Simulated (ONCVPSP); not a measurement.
**Pseudopotential generation for phosphorus: ONCV, PBEsol**

Aim: build the potential from the settings below, then test how well it stands in for the atom: other configurations, scattering, ghost states and the plane-wave cutoff that it needs.

Program: ONCVPSP 4.0.1. Reference atom: PBEsol, scalar-relativistic, spherical and spin-unpolarised. All values are calculated.

**1. The atom and the settings**

Typed settings, in words:

```
element                 : phosphorus (P, Z = 15)
type                    : optimised norm-conserving Vanderbilt (ONCV)
frozen core             : [Ne]
valence charge          : 5
reference configuration : 3s2 3p3
partial waves           : 3s: rc 1.75 bohr, ncon 4, nbas 8, qcut 3 1/bohr, 2 projectors, debl 1.1 Ha; 3p: rc 1.25 bohr, ncon 4, nbas 8, qcut 7.6 1/bohr, 2 projectors, debl 3.6 Ha; d scattering state at 0.44 Ha: rc 1.90 bohr, ncon 4, nbas 9, qcut 5.6 1/bohr, 2 projectors, debl 2.3 Ha
local potential         : polynomial inside 0.80 bohr (lpopt 5, dvloc0 0 Ha)
core correction         : Teter function fitted to the true core (icmod 2), fcfact 0.7
```

The outer shells as boxes (Hund's rule for the drawing; the calculation is spin-unpolarised):

```
[Ne] core
3s [↑↓]
3p [↑ ][↑ ][↑ ]
```

**2. The generation run**

The input, P.dat:

```
# ATOM AND REFERENCE CONFIGURATION
# atsym  z   nc   nv     iexc    psfile
  P 15.00    3    2  -116133      upf
#
#   n    l    f
    1    0    2.00
    2    0    2.00
    2    1    6.00
    3    0    2.00
    3    1    3.00
#
# PSEUDOPOTENTIAL AND OPTIMIZATION
# lmax
    2
#
#   l,   rc,      ep,       ncon, nbas, qcut
    0    1.75    0.00    4    8    3.00
    1    1.25    0.00    4    8    7.60
    2    1.90    0.44    4    9    5.60
#
# LOCAL POTENTIAL
# lloc, lpopt,  rc(5),   dvloc0
    4    5    0.80    0.00
#
# VANDERBILT-KLEINMAN-BYLANDER PROJECTORs
# l, nproj, debl
    0    2    1.10
    1    2    3.60
    2    2    2.30
#
# MODEL CORE CHARGE
# icmod, fcfact, rcfact
    2    0.70    0.70
#
# LOG DERIVATIVE ANALYSIS
# epsh1, epsh2, depsh
   -2.00    5.00    0.02
#
# OUTPUT GRID
# rlmax, drl
    6.00    0.01
#
# TEST CONFIGURATIONS
# ncnf
    4
# nvcnf
#   n    l    f
    2
    3    0    2.00
    3    1    2.00
#
    2
    3    0    2.00
    3    1    1.00
#
    2
    3    0    2.00
    3    1    0.00
#
    2
    3    0    2.00
    3    1    2.50
#
```

On the command line:

```sh
$ oncvpsp.x < P.dat > P.out
```

The output, P.out (without the consistency checks and plot data):

```text
ONCVPSP  (Optimized Norm-Conservinng Vanderbilt PSeudopotential)
scalar-relativistic version 4.0.1

#   n    l    f        energy (Ha)
    1    0    2.00    -7.6448628E+01
    2    0    2.00    -6.3785399E+00
    2    1    6.00    -4.5690766E+00
    3    0    2.00    -5.1144803E-01
    3    1    3.00    -2.0137692E-01

Reference configufation results
  iterations    25
  all-electron total energy (Ha)   -3.41313405D+02

Begin loop to  construct optimized pseudo wave functions
and semi-local pseudopoentials for all angular momenta

   Wellstate for l =  0  n =  4
     eigenvalue =   0.5886
     asymptotic potential =   1.0886
     half-point radius =  3.7174

Calculating optimized projector #   1

 for l=   0

    Fraction of norm inside rc  0.473178
    Optimizing pswf for qcut=   2.99 a_B^-1,  ecut=   4.47 Ha
    Residual kinetic energy error=  1.57D-02 Ha

    Energy error per electron        Cutoff
         Ha          eV             Ha
         0.01000     0.27211        5.46
         0.00100     0.02721       45.32
         0.00010     0.00272       57.18
         0.00001     0.00027       75.30

Calculating optimized projector #   2

 for l=   0

    Fraction of norm inside rc  0.176320
    Optimizing pswf for qcut=   2.99 a_B^-1,  ecut=   4.47 Ha
    Residual kinetic energy error=  2.16D-02 Ha

    Energy error per electron        Cutoff
         Ha          eV             Ha
         0.01000     0.27211        5.50
         0.00100     0.02721       16.74
         0.00010     0.00272       52.38
         0.00001     0.00027       79.95

   Wellstate for l =  1  n =  5
     eigenvalue =   3.3986
     asymptotic potential =   3.8986
     half-point radius =  2.9912

Calculating optimized projector #   1

 for l=   1

    Fraction of norm inside rc  0.101341
    Optimizing pswf for qcut=   7.59 a_B^-1,  ecut=  28.80 Ha
    Residual kinetic energy error=  5.76D-04 Ha

    Energy error per electron        Cutoff
         Ha          eV             Ha
         0.01000     0.27211        4.09
         0.00100     0.02721       25.90
         0.00010     0.00272      112.34
         0.00001     0.00027      137.62

Calculating optimized projector #   2

 for l=   1

    Fraction of norm inside rc  0.098980
    Optimizing pswf for qcut=   7.59 a_B^-1,  ecut=  28.80 Ha
    Residual kinetic energy error=  3.29D-02 Ha

    Energy error per electron        Cutoff
         Ha          eV             Ha
         0.01000     0.27211       39.75
         0.00100     0.02721      158.42
         0.00010     0.00272      183.60
         0.00001     0.00027      268.64

   Wellstate for l =  2  n =  4
     eigenvalue =   0.4400
     asymptotic potential =   0.9400
     half-point radius =  7.6718

   Wellstate for l =  2  n =  5
     eigenvalue =   2.7400
     asymptotic potential =   3.2400
     half-point radius =  3.6139

Calculating optimized projector #   1

 for l=   2

    Fraction of norm inside rc  0.156645
    Optimizing pswf for qcut=   5.61 a_B^-1,  ecut=  15.73 Ha
    Residual kinetic energy error=  9.80D-05 Ha

    Energy error per electron        Cutoff
         Ha          eV             Ha
         0.01000     0.27211        8.06
         0.00100     0.02721       12.15
         0.00010     0.00272       16.21
         0.00001     0.00027       72.69

Calculating optimized projector #   2

 for l=   2

    Fraction of norm inside rc  0.173840
    Optimizing pswf for qcut=   5.61 a_B^-1,  ecut=  15.73 Ha
    Residual kinetic energy error=  7.89D-03 Ha

    Energy error per electron        Cutoff
         Ha          eV             Ha
         0.01000     0.27211       15.31
         0.00100     0.02721       30.75
         0.00010     0.00272       98.32
         0.00001     0.00027      111.15

Construct Vanderbilt / Kleinmman-Bylander projectors

B matrix Hermiticity error, ll=   0
   1   2    5.7929E-05

  Orthonormal projector coefficients  1.0339E+01  3.3086E+00

B matrix Hermiticity error, ll=   1
   1   2   -1.4309E-04

  Orthonormal projector coefficients -1.7047E+01  3.1609E+00

B matrix Hermiticity error, ll=   2
   1   2    4.3891E-05

  Orthonormal projector coefficients -6.7448E+00 -2.6614E+00

Model core correction analysis
  based on d2Exc/dn_idn_j

d2excae - all-electron derivatives

   -3.594045D-02   -2.851755D-02
   -2.851907D-02   -2.687498D-02

d2excps - pseudofunction derivatives with no core correction

   -3.849929D-02   -3.006181D-02
   -3.006375D-02   -2.787116D-02

rms 2nd derivative error    1.754342E-03

amplitude prefactor, scale prefactor
   21.1696    1.0702

d2excps - pseudofunction derivatives with core correction

   -3.511395D-02   -2.860813D-02
   -2.860983D-02   -2.725111D-02

rms 2nd derivative error    4.585339E-04

Pseudoatom total energy   -6.434025

Diagnostic tests using Vanderbilt-Kleinman-Bylander pseudopotentials
  1 or more projectors used as specified by nproj input data

   l    rcore       rmatch      e in        delta e   norm test  slope test

   0   1.7514983   1.8046776  -0.5114480  -0.0000032   1.0000293   1.0000449
   0   1.7514983   1.8046776   0.5885520  -0.0000002   1.0001343   1.0001343

   1   1.2529184   1.2909597  -0.2013769   0.0000073   1.0000614   1.0000529
run_diag: lschvkbbe ERROR   2   2   1  60  3.39862309E+00  3.00876078E+00
   1   1.2529184   1.2909597   3.3986231  -0.3898623   0.1153705   0.1568256

   2   1.9045020   1.9623269   0.4400000   0.0000044   1.0000356   1.0000356
   2   1.9045020   1.9623269   2.7400000   0.0000227   1.0001989   1.0001989

 Testing for bound ghosts
   n   l    E NL Schr. Eq   E Basis Diag.   E Cutoff

   1   0       -0.511451       -0.508971     85.11

       1                       -2.019522    190.80  WARNING - GHOST(-)
   2   1       -0.201370       -0.109192    190.80

 Testing for highly-localized positive-energy ghosts
       l    <radius>/rc     E Basis Diag.   E Cutoff

       0        0.274300        2.340941     85.11  WARNING - GHOST(+)

Test configuration 0

   n   l     f        eae           eps        diff
   1   0  2.0000  -76.44862841
   2   0  2.0000   -6.37853986
   2   1  6.0000   -4.56907659
   3   0  2.0000   -0.51144803   -0.51145123   -3.21D-06
   3   1  3.0000   -0.20137692   -0.20136964    7.28D-06

    Total energies and differences
      AE_ref= -3.41313405D+02  AE_tst= -3.41313405D+02  dif=  0.00D+00
      PS_ref= -6.43402501D+00  PS_tst= -6.43402501D+00  dif=  2.66D-15
      PSP excitation error= -2.66D-15

Test configuration 1

   n   l     f        eae           eps        diff
   1   0  2.0000  -76.84685028
   2   0  2.0000   -6.76886262
   2   1  6.0000   -4.96014388
   3   0  2.0000   -0.85361955   -0.85362672   -7.18D-06
   3   1  2.0000   -0.52112793   -0.52095526    1.73D-04

    Total energies and differences
      AE_ref= -3.41313405D+02  AE_tst= -3.40957002D+02  dif=  3.56D-01
      PS_ref= -6.43402501D+00  PS_tst= -6.07765605D+00  dif=  3.56D-01
      PSP excitation error=  3.44D-05

Test configuration 2

   n   l     f        eae           eps        diff
   1   0  2.0000  -77.33751556
   2   0  2.0000   -7.24264896
   2   1  6.0000   -5.43541786
   3   0  2.0000   -1.24568710   -1.24532046    3.67D-04
   3   1  1.0000   -0.89082118   -0.88970046    1.12D-03

    Total energies and differences
      AE_ref= -3.41313405D+02  AE_tst= -3.40254658D+02  dif=  1.06D+00
      PS_ref= -6.43402501D+00  PS_tst= -5.37581994D+00  dif=  1.06D+00
      PSP excitation error=  5.42D-04

Test configuration 3

   n   l     f        eae           eps        diff
   1   0  2.0000  -77.91121725
   2   0  2.0000   -7.78884826
   2   1  6.0000   -5.98397377
   3   0  2.0000   -1.67407012   -1.67226286    1.81D-03

    Total energies and differences
      AE_ref= -3.41313405D+02  AE_tst= -3.39162989D+02  dif=  2.15D+00
      PS_ref= -6.43402501D+00  PS_tst= -4.28639187D+00  dif=  2.15D+00
      PSP excitation error=  2.78D-03

Test configuration 4

   n   l     f        eae           eps        diff
   1   0  2.0000  -76.63526851
   2   0  2.0000   -6.56223506
   2   1  6.0000   -4.75305967
   3   0  2.0000   -0.67519762   -0.67521983   -2.22D-05
   3   1  2.5000   -0.35402055   -0.35398211    3.84D-05

    Total energies and differences
      AE_ref= -3.41313405D+02  AE_tst= -3.41175224D+02  dif=  1.38D-01
      PS_ref= -6.43402501D+00  PS_tst= -6.29584369D+00  dif=  1.38D-01
      PSP excitation error=  1.12D-07
```

Run time: 3.3 s. Hardware: 1 thread, shared host.

All-electron and pseudo partial waves u(r) = r·R(r), from the program's wave files:

| r (bohr) | 3s AE | 3s PS |
| --- | --- | --- |
| 0.095 | 0.1321 | 0.0494 |
| 0.190 | -0.1588 | 0.0962 |
| 0.285 | -0.3426 | 0.1406 |
| 0.380 | -0.3696 | 0.1857 |
| 0.475 | -0.2873 | 0.2349 |
| 0.570 | -0.1461 | 0.2892 |
| 0.665 | 0.0173 | 0.3461 |
| 0.760 | 0.1796 | 0.4013 |
| 0.855 | 0.3279 | 0.4526 |
| 0.950 | 0.4557 | 0.5017 |
| 1.045 | 0.5611 | 0.5530 |
| 1.140 | 0.6445 | 0.6090 |
| 1.235 | 0.7071 | 0.6677 |
| 1.330 | 0.7507 | 0.7218 |
| 1.425 | 0.7775 | 0.7627 |
| 1.520 | 0.7901 | 0.7853 |
| 1.615 | 0.7909 | 0.7902 |
| 1.710 | 0.7820 | 0.7819 |
| 1.805 | 0.7654 | 0.7654 |
| 1.900 | 0.7428 | 0.7428 |
| 1.995 | 0.7159 | 0.7158 |
| 2.090 | 0.6857 | 0.6857 |
| 2.185 | 0.6534 | 0.6534 |
| 2.280 | 0.6198 | 0.6198 |
| 2.375 | 0.5856 | 0.5856 |
| 2.470 | 0.5515 | 0.5514 |

Densities times 4π (e/bohr³); a dash where the program caps the true core:

| r (bohr) | pseudo valence | true core | model core |
| --- | --- | --- | --- |
| 0.095 | 0.5603 | – | 22.93 |
| 0.285 | 0.6524 | – | 19.14 |
| 0.475 | 0.7984 | – | 13.24 |
| 0.665 | 0.927 | 17.47 | 7.491 |
| 0.855 | 0.9956 | 4.579 | 3.373 |
| 1.045 | 1.054 | 1.177 | 1.153 |
| 1.235 | 1.155 | 0.304 | 0.2731 |
| 1.425 | 1.14 | 0.07931 | 0.03564 |
| 1.615 | 0.9856 | 0.0209 | 0.0008692 |
| 1.805 | 0.7842 | 0.005558 | 0.0003897 |
| 1.995 | 0.5989 | 0.001496 | 0.0003093 |
| 2.185 | 0.446 | 0.0004065 | 1.514e-05 |
| 2.375 | 0.3269 | 0.0001116 | 1.559e-05 |

**3. Transferability, from the output's test configurations**

The tests as a table, with energies relative to 3s2 3p3.

```csv
valence configuration,charge,ΔE all-electron (eV),error AE − PS (meV)
3s2 3p2,+1,9.698,+0.9
3s2 3p1,+2,28.810,+15
3s2 3p0,+3,58.516,+76
3s2 3p2.5,+0.5,3.760,0.0
```

**4. Does it scatter like the atom?**

Taken from the files of the generation run. The phase is arctan(r·R′/R) of the radial function R, unwrapped, with energies in Ha. A pole is an energy at which the radial function vanishes at the test radius. The pseudo phase is shifted by a multiple of π to meet the all-electron one at the reference energy. Levels narrower than the energy grid can be missing from the poles. The last column is the largest difference on the grid between −0.5 and +0.5 Ha.

| channel | radius (bohr) | reference (Ha) | poles AE | poles PS | window around the reference with phases within 0.05 rad (Ha) | largest difference near zero (rad) |
| --- | --- | --- | --- | --- | --- | --- |
| s | 1.77 | -0.51 | 1.29 | 1.29, 2.38 | below 2.2 | 0.000 |
| p | 1.27 | -0.20 | none | none | above -1.4 | 0.003 |
| d | 1.93 | 0.44 | 1.75 | 1.75 | below 3.4 | 0.002 |

Phases (rad) along the scan:

| E (Ha) | p AE | p PS | s AE | s PS |
| --- | --- | --- | --- | --- |
| -1.98 | 0.992 | 1.558 | 0.910 | 0.909 |
| -1.62 | 0.901 | 0.991 | 0.675 | 0.674 |
| -1.26 | 0.781 | 0.813 | 0.226 | 0.225 |
| -0.90 | 0.621 | 0.632 | -0.433 | -0.434 |
| -0.54 | 0.403 | 0.405 | -0.932 | -0.932 |
| -0.18 | 0.121 | 0.121 | -1.198 | -1.198 |
| 0.18 | -0.202 | -0.201 | -1.347 | -1.347 |
| 0.54 | -0.508 | -0.505 | -1.443 | -1.443 |
| 0.90 | -0.755 | -0.751 | -1.511 | -1.512 |
| 1.26 | -0.940 | -0.936 | -1.566 | -1.566 |
| 1.62 | -1.074 | -1.072 | -1.614 | -1.615 |
| 1.98 | -1.174 | -1.173 | -1.659 | -1.667 |
| 2.34 | -1.251 | -1.250 | -1.708 | -3.611 |
| 2.70 | -1.312 | -1.311 | -1.764 | -4.870 |
| 3.06 | -1.360 | -1.360 | -1.837 | -4.939 |
| 3.42 | -1.401 | -1.401 | -1.943 | -5.026 |
| 3.78 | -1.435 | -1.435 | -2.124 | -5.159 |
| 4.14 | -1.465 | -1.465 | -2.494 | -5.398 |
| 4.50 | -1.492 | -1.491 | -3.212 | -5.890 |
| 4.86 | -1.516 | -1.514 | -3.874 | -6.641 |

**5. Plane-wave cutoff and ghosts**

Read off the output, the cutoffs (Ha) at which the residual kinetic energy of the hardest occupied pseudo-wave falls to 1 and 0.1 mHa per electron: 45 Ha and 112 Ha.

The program's own ghost test: GHOST(-) flagged for p at -55.0 eV; GHOST(+) flagged for s at 63.7 eV.

Cutoff (Ha) at which the first wave of each channel reaches a given error (Ha per electron):

| error | s | p | d |
| --- | --- | --- | --- |
| 1.0e-02 | 5.5 | 4.1 | 8.1 |
| 3.2e-03 | 16.4 | 20.0 | 10.2 |
| 1.0e-03 | 45.3 | 25.9 | 12.1 |
| 3.2e-04 | 52.5 | 46.4 | 13.9 |
| 1.0e-04 | 57.2 | 112.3 | 16.2 |
| 3.2e-05 | 61.7 | 127.1 | 32.8 |
| 1.0e-05 | 75.3 | 137.6 | 72.7 |

**6. Results**

| quantity | value |
| --- | --- |
| cutoffs for 1 and 0.1 mHa per electron, occupied waves | 45 Ha and 112 Ha |
| bound ghosts | p at -54.95 eV |
| GHOST(+) flags | s at 64 eV |
| largest test error (AE − PS) | +76 meV, for 3s2 3p0 |
| largest phase difference near zero energy, channels read | 0.003 rad |
| rms error of d²Exc/dn², without and with the model core | 1.75 and 0.46 mHa |

In words: It has a bound ghost (p), a state that the atom doesn't have, and that rules the file out. The worst unpolarised test, 3s2 3p0, is off by 76 meV on 58.5 eV; by total energies transferability rates as fair. That test lies far up in energy; among those under 40 eV, nearer to bonding, the largest error is 15 meV. It counts as hard, with 45 Ha needed at the looser tolerance. At the looser tolerance the 3s wave is the slowest; 3p needs 26 Ha. Near zero energy the phases of the channels with partial waves agree within 0.003 rad. The program also flags highly localised states, GHOST(+) (s).
